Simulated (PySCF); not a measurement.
# C3H9PSi: core binding energies at several levels of theory, part 3 of 4

PySCF 2.14.0. Atoms count from 0. Earlier steps stand in the parts before.

## 8. X-ray photoelectron lines: SCAN, X2C

Job settings and geometry (Å):

```
{"job": {"kind": "xps", "basis": "pcX-1"}, "charge": 0, "multiplicity": 1}
C      1.029920    -1.509924    -0.205083
Si     0.153428     0.127354     0.032215
P      1.353515     1.987149     0.393139
C     -1.571409     0.158696     0.732299
C     -1.495791     0.409092    -0.785616
H      1.649200    -1.759508     0.670072
H      0.287880    -2.311042    -0.345294
H      1.682714    -1.481832    -1.090795
H      2.186680     1.403273     1.398685
H      2.294155     1.729589    -0.653326
H     -1.886993     1.003802     1.353884
H     -2.030602    -0.784564     1.050674
H     -1.904519    -0.378358    -1.429662
H     -1.767634     1.412064    -1.132089
```

Method: delta-SCF UKS SCAN, pcX-1 on the ionised atom, pcseg-1 elsewhere, spin-free X2C.

Standard output:

```text
ground state, core basis on atom 0 (C), 133 functions
  cycle   1  E = -751.68867767  |g| = 5.84e-01
  cycle   2  E = -751.54714374  |g| = 8.85e-01
  cycle   3  E = -751.78141034  |g| = 1.22e-01
  cycle   4  E = -751.78609433  |g| = 3.78e-02
  cycle   5  E = -751.78643464  |g| = 1.17e-02
  cycle   6  E = -751.78647288  |g| = 3.89e-03
  cycle   7  E = -751.78648080  |g| = 1.07e-03
  cycle   8  E = -751.78647906  |g| = 2.20e-04
  E(ground) = -751.84676046 Eh
hole in C 1s of atom 0
  cycle   1  E = -740.54885220  |g| = 1.50e+00
  cycle   2  E = -739.77531843  |g| = 1.81e+00
  cycle   3  E = -741.02271289  |g| = 4.15e-01
  cycle   4  E = -741.07004371  |g| = 2.71e-01
  cycle   5  E = -741.11900099  |g| = 5.78e-02
  cycle   6  E = -741.12048143  |g| = 2.73e-02
  cycle   7  E = -741.12100811  |g| = 3.66e-03
  cycle   8  E = -741.12101979  |g| = 1.76e-03
  cycle   9  E = -741.12102326  |g| = 7.73e-04
  cycle  10  E = -741.12102349  |g| = 2.96e-04
  E(ion) = -741.17996412 Eh   <S^2> = 0.7671   hole on atom = 1.000   binding energy = 290.258 eV
ground state, core basis on atom 1 (Si), 145 functions
  cycle   1  E = -751.88504489  |g| = 1.82e-01
  cycle   2  E = -751.88479174  |g| = 5.22e-02
  cycle   3  E = -751.88456709  |g| = 5.53e-02
  cycle   4  E = -751.88543572  |g| = 7.45e-03
  cycle   5  E = -751.88544642  |g| = 3.55e-03
  cycle   6  E = -751.88544777  |g| = 3.17e-04
  E(ground) = -751.90293583 Eh
hole in Si 1s of atom 1
  cycle   1  E = -682.96692676  |g| = 4.35e+00
  cycle   2  E = -682.79335960  |g| = 2.25e+00
  cycle   3  E = -683.27249378  |g| = 1.04e+00
  cycle   4  E = -683.94803442  |g| = 3.75e-01
  cycle   5  E = -684.02649382  |g| = 1.63e-01
  cycle   6  E = -684.04078163  |g| = 5.58e-02
  cycle   7  E = -684.04256715  |g| = 9.94e-03
  cycle   8  E = -684.04263715  |g| = 4.61e-03
  cycle   9  E = -684.04265330  |g| = 1.43e-03
  cycle  10  E = -684.04265411  |g| = 3.09e-04
  E(ion) = -684.06912063 Eh   <S^2> = 0.7530   hole on atom = 1.000   binding energy = 1845.852 eV
hole in Si 2p of atom 1
  cycle   1  E = -747.62235809  |g| = 1.24e+00
  cycle   2  E = -747.24733635  |g| = 1.29e+00
  cycle   3  E = -747.86043276  |g| = 3.76e-01
  cycle   4  E = -747.95019544  |g| = 1.33e-01
  cycle   5  E = -747.95786617  |g| = 7.47e-02
  cycle   6  E = -747.96125014  |g| = 8.19e-03
  cycle   7  E = -747.96128894  |g| = 3.85e-03
  cycle   8  E = -747.96129823  |g| = 1.40e-03
  cycle   9  E = -747.96130067  |g| = 3.01e-04
  E(ion) = -747.99054945 Eh   <S^2> = 0.7519   hole on atom = 1.002   binding energy = 106.461 eV
  2p3/2 = 106.219 eV   2p1/2 = 106.841 eV
ground state, core basis on atom 2 (P), 145 functions
  cycle   1  E = -751.90229946  |g| = 2.16e-01
  cycle   2  E = -751.90176946  |g| = 6.13e-02
  cycle   3  E = -751.90123935  |g| = 7.48e-02
  cycle   4  E = -751.90310197  |g| = 7.56e-03
  cycle   5  E = -751.90311426  |g| = 3.86e-03
  cycle   6  E = -751.90311818  |g| = 6.66e-04
  cycle   7  E = -751.90311700  |g| = 1.15e-04
  E(ground) = -751.93219583 Eh
hole in P 1s of atom 2
  cycle   1  E = -671.74919104  |g| = 4.71e+00
  cycle   2  E = -670.82387307  |g| = 2.36e+00
  cycle   3  E = -667.74805700  |g| = 2.23e+00
  cycle   4  E = -672.87536983  |g| = 2.26e-01
  cycle   5  E = -672.87752982  |g| = 1.98e-01
  cycle   6  E = -672.89921584  |g| = 4.99e-02
  cycle   7  E = -672.90044383  |g| = 2.14e-02
  cycle   8  E = -672.90070644  |g| = 4.90e-03
  cycle   9  E = -672.90072259  |g| = 1.03e-03
  cycle  10  E = -672.90072281  |g| = 3.00e-04
  E(ion) = -672.93139636 Eh   <S^2> = 0.7520   hole on atom = 1.000   binding energy = 2149.721 eV
hole in P 2p of atom 2
  cycle   1  E = -746.48407249  |g| = 1.38e+00
  cycle   2  E = -745.50050695  |g| = 1.51e+00
  cycle   3  E = -746.56036648  |g| = 6.51e-01
  cycle   4  E = -746.86391553  |g| = 1.38e-01
  cycle   5  E = -746.87006290  |g| = 9.30e-02
  cycle   6  E = -746.87433562  |g| = 3.83e-02
  cycle   7  E = -746.87531581  |g| = 8.60e-03
  cycle   8  E = -746.87536076  |g| = 2.30e-03
  cycle   9  E = -746.87536484  |g| = 9.37e-04
  cycle  10  E = -746.87536563  |g| = 3.89e-04
  E(ion) = -746.91622947 Eh   <S^2> = 0.7535   hole on atom = 1.002   binding energy = 136.491 eV
  2p3/2 = 136.262 eV   2p1/2 = 137.149 eV
ground state, core basis on atom 3 (C), 133 functions
  cycle   1  E = -751.78626146  |g| = 5.85e-02
  cycle   2  E = -751.78529168  |g| = 7.72e-02
  cycle   3  E = -751.78725588  |g| = 1.12e-02
  cycle   4  E = -751.78728842  |g| = 4.37e-03
  cycle   5  E = -751.78729542  |g| = 1.39e-03
  cycle   6  E = -751.78729508  |g| = 2.84e-04
  E(ground) = -751.84710554 Eh
hole in C 1s of atom 3
  cycle   1  E = -740.55553718  |g| = 1.51e+00
  cycle   2  E = -739.75870166  |g| = 1.88e+00
  cycle   3  E = -741.08770538  |g| = 3.48e-01
  cycle   4  E = -741.13570584  |g| = 9.77e-02
  cycle   5  E = -741.14043372  |g| = 4.10e-02
  cycle   6  E = -741.14144816  |g| = 6.51e-03
  cycle   7  E = -741.14147945  |g| = 3.22e-03
  cycle   8  E = -741.14148932  |g| = 1.55e-03
  cycle   9  E = -741.14149212  |g| = 7.61e-04
  cycle  10  E = -741.14149262  |g| = 2.97e-04
  E(ion) = -741.20015121 Eh   <S^2> = 0.7714   hole on atom = 1.000   binding energy = 289.718 eV
```

It took 60 s on 1 thread of Arm Neoverse N1, shared host; peak memory 0.54 GiB.

Binding energies by hole, beside the orbital energy of the ground state; the difference holds orbital relaxation and, for a density functional, its self-interaction error:

```csv
hole,stands for,environment,ΔSCF (eV; 2p as the shell's mean),−ε (eV),⟨S²⟩
C1s on C0,C0,methyl carbon bonded to Si,290.26,273.4,0.767
Si1s on Si1,Si1,"silicon bonded to 3 C, P, in a 3-membered ring",1845.85,1793.2,0.753
Si2p on Si1,Si1,"silicon bonded to 3 C, P, in a 3-membered ring",106.43,96.1,0.752
P1s on P2,P2,"phosphorus bonded to Si, 2 H",2149.72,2092.6,0.752
P2p on P2,P2,"phosphorus bonded to Si, 2 H",136.56,125.6,0.754
C1s on C3,"C3, C4",three-membered-ring carbon,289.72,273.3,0.771
```

Each hole run stands for the others of its class of like atoms.

With the spin-orbit splitting: Si1 2p3/2 106.22, 2p1/2 106.84 eV; P2 2p3/2 136.26, 2p1/2 137.15 eV. The table gives each 2p level as the mean over the whole 2p shell (two parts 2p3/2, one part 2p1/2), which differs a little from the single hole in the log.

## 9. Core holes by ΔSCF: SCAN, X2C

The job, as its differences from that of step 8:

```diff
@@ -1,2 +1,2 @@
-{"job": {"kind": "xps", "basis": "pcX-1"}, "charge": 0, "multiplicity": 1}
+{"job": {"kind": "xps", "basis": "def2-TZVP"}, "charge": 0, "multiplicity": 1}
 C      1.029920    -1.509924    -0.205083
```

With the program's defaults for keys left out, this is: delta-SCF UKS SCAN, def2-TZVP on the ionised atom, pcseg-1 elsewhere, spin-free X2C.

Standard output:

```text
ground state, core basis on atom 0 (C), 140 functions
  cycle   1  E = -751.70460368  |g| = 5.93e-01
  cycle   2  E = -751.55976517  |g| = 8.97e-01
  cycle   3  E = -751.79979165  |g| = 1.24e-01
  cycle   4  E = -751.80467470  |g| = 3.73e-02
  cycle   5  E = -751.80500648  |g| = 1.26e-02
  cycle   6  E = -751.80505310  |g| = 3.96e-03
  cycle   7  E = -751.80505659  |g| = 1.17e-03
  cycle   8  E = -751.80505665  |g| = 2.66e-04
  E(ground) = -751.86563470 Eh
hole in C 1s of atom 0
  cycle   1  E = -740.56543551  |g| = 1.47e+00
  cycle   2  E = -739.80957331  |g| = 1.68e+00
  cycle   3  E = -740.99608669  |g| = 4.63e-01
  cycle   4  E = -741.07414606  |g| = 2.71e-01
  cycle   5  E = -741.12195264  |g| = 5.89e-02
  cycle   6  E = -741.12352831  |g| = 2.78e-02
  cycle   7  E = -741.12407250  |g| = 3.83e-03
  cycle   8  E = -741.12408378  |g| = 1.96e-03
  cycle   9  E = -741.12408788  |g| = 8.41e-04
  cycle  10  E = -741.12408825  |g| = 3.12e-04
  E(ion) = -741.18309681 Eh   <S^2> = 0.7661   hole on atom = 1.000   binding energy = 290.687 eV
ground state, core basis on atom 1 (Si), 142 functions
  cycle   1  E = -751.83732801  |g| = 4.30e-02
  cycle   2  E = -751.83706799  |g| = 4.58e-02
  cycle   3  E = -751.83760054  |g| = 9.50e-03
  cycle   4  E = -751.83763429  |g| = 1.42e-03
  cycle   5  E = -751.83763327  |g| = 7.11e-04
  cycle   6  E = -751.83763412  |g| = 2.37e-04
  E(ground) = -751.85642182 Eh
hole in Si 1s of atom 1
  cycle   1  E = -682.90177577  |g| = 2.96e+00
  cycle   2  E = -682.60047328  |g| = 1.92e+00
  cycle   3  E = -683.21327055  |g| = 9.25e-01
  cycle   4  E = -683.81692430  |g| = 2.46e-01
  cycle   5  E = -683.84384641  |g| = 1.50e-01
  cycle   6  E = -683.85727039  |g| = 2.50e-02
  cycle   7  E = -683.85761427  |g| = 8.33e-03
  cycle   8  E = -683.85766486  |g| = 3.02e-03
  cycle   9  E = -683.85767089  |g| = 1.14e-03
  cycle  10  E = -683.85767267  |g| = 4.08e-04
  E(ion) = -683.88497336 Eh   <S^2> = 0.7529   hole on atom = 1.000   binding energy = 1849.597 eV
hole in Si 2p of atom 1
  cycle   1  E = -747.57572115  |g| = 1.20e+00
  cycle   2  E = -747.12812988  |g| = 1.28e+00
  cycle   3  E = -747.78976283  |g| = 4.12e-01
  cycle   4  E = -747.90033725  |g| = 1.31e-01
  cycle   5  E = -747.90727696  |g| = 7.83e-02
  cycle   6  E = -747.91102633  |g| = 9.12e-03
  cycle   7  E = -747.91108059  |g| = 3.01e-03
  cycle   8  E = -747.91108588  |g| = 1.31e-03
  cycle   9  E = -747.91108866  |g| = 3.32e-04
  E(ion) = -747.94297899 Eh   <S^2> = 0.7518   hole on atom = 1.003   binding energy = 106.490 eV
  2p3/2 = 106.257 eV   2p1/2 = 106.869 eV
ground state, core basis on atom 2 (P), 142 functions
  cycle   1  E = -751.82345353  |g| = 4.81e-02
  cycle   2  E = -751.82263344  |g| = 6.65e-02
  cycle   3  E = -751.82420735  |g| = 1.04e-02
  cycle   4  E = -751.82423413  |g| = 5.28e-03
  cycle   5  E = -751.82424009  |g| = 6.11e-04
  cycle   6  E = -751.82424219  |g| = 2.57e-04
  E(ground) = -751.85494695 Eh
hole in P 1s of atom 2
  cycle   1  E = -671.64942682  |g| = 3.19e+00
  cycle   2  E = -670.45111483  |g| = 2.08e+00
  cycle   3  E = -668.51163740  |g| = 1.99e+00
  cycle   4  E = -672.64039290  |g| = 2.18e-01
  cycle   5  E = -672.64966934  |g| = 1.97e-01
  cycle   6  E = -672.67254324  |g| = 5.05e-02
  cycle   7  E = -672.67381232  |g| = 2.23e-02
  cycle   8  E = -672.67410327  |g| = 4.57e-03
  cycle   9  E = -672.67411696  |g| = 1.18e-03
  cycle  10  E = -672.67411729  |g| = 4.55e-04
  E(ion) = -672.70620241 Eh   <S^2> = 0.7519   hole on atom = 1.000   binding energy = 2153.747 eV
hole in P 2p of atom 2
  cycle   1  E = -746.40150528  |g| = 1.33e+00
  cycle   2  E = -745.13535501  |g| = 1.53e+00
  cycle   3  E = -746.39838314  |g| = 7.17e-01
  cycle   4  E = -746.77391656  |g| = 1.40e-01
  cycle   5  E = -746.78212951  |g| = 9.72e-02
  cycle   6  E = -746.78682076  |g| = 3.84e-02
  cycle   7  E = -746.78781799  |g| = 8.95e-03
  cycle   8  E = -746.78786827  |g| = 2.97e-03
  cycle   9  E = -746.78787425  |g| = 1.41e-03
  cycle  10  E = -746.78787663  |g| = 4.97e-04
  E(ion) = -746.83147707 Eh   <S^2> = 0.7535   hole on atom = 1.002   binding energy = 136.696 eV
  2p3/2 = 136.471 eV   2p1/2 = 137.345 eV
ground state, core basis on atom 3 (C), 140 functions
  cycle   1  E = -751.80754053  |g| = 3.54e-02
  cycle   2  E = -751.80730176  |g| = 4.22e-02
  cycle   3  E = -751.80795812  |g| = 5.69e-03
  cycle   4  E = -751.80796934  |g| = 1.89e-03
  cycle   5  E = -751.80796991  |g| = 5.46e-04
  cycle   6  E = -751.80797000  |g| = 2.13e-04
  E(ground) = -751.86806760 Eh
hole in C 1s of atom 3
  cycle   1  E = -740.57441580  |g| = 1.48e+00
  cycle   2  E = -739.79478541  |g| = 1.74e+00
  cycle   3  E = -741.06766488  |g| = 4.02e-01
  cycle   4  E = -741.14042850  |g| = 9.77e-02
  cycle   5  E = -741.14544102  |g| = 4.16e-02
  cycle   6  E = -741.14646684  |g| = 7.30e-03
  cycle   7  E = -741.14650500  |g| = 3.51e-03
  cycle   8  E = -741.14651889  |g| = 1.87e-03
  cycle   9  E = -741.14652254  |g| = 8.15e-04
  cycle  10  E = -741.14652267  |g| = 4.17e-04
  E(ion) = -741.20508638 Eh   <S^2> = 0.7707   hole on atom = 1.000   binding energy = 290.154 eV
```

Wall time 65 s (1 thread of Arm Neoverse N1, shared host); peak memory 0.54 GiB.

The holes in one table. −ε is the ground-state orbital energy:

```csv
hole,stands for,environment,ΔSCF (eV; 2p as the shell's mean),−ε (eV),⟨S²⟩
C1s on C0,C0,methyl carbon bonded to Si,290.69,273.5,0.766
Si1s on Si1,Si1,"silicon bonded to 3 C, P, in a 3-membered ring",1849.60,1794.1,0.753
Si2p on Si1,Si1,"silicon bonded to 3 C, P, in a 3-membered ring",106.46,96.0,0.752
P1s on P2,P2,"phosphorus bonded to Si, 2 H",2153.75,2093.7,0.752
P2p on P2,P2,"phosphorus bonded to Si, 2 H",136.76,125.7,0.754
C1s on C3,"C3, C4",three-membered-ring carbon,290.15,273.3,0.771
```

Each hole run stands for the others of its class of like atoms.

With the spin-orbit splitting: Si1 2p3/2 106.26, 2p1/2 106.87 eV; P2 2p3/2 136.47, 2p1/2 137.34 eV. The table gives each 2p level as the mean over the whole 2p shell (two parts 2p3/2, one part 2p1/2), which differs a little from the single hole in the log.

[end of part 3 of 4]
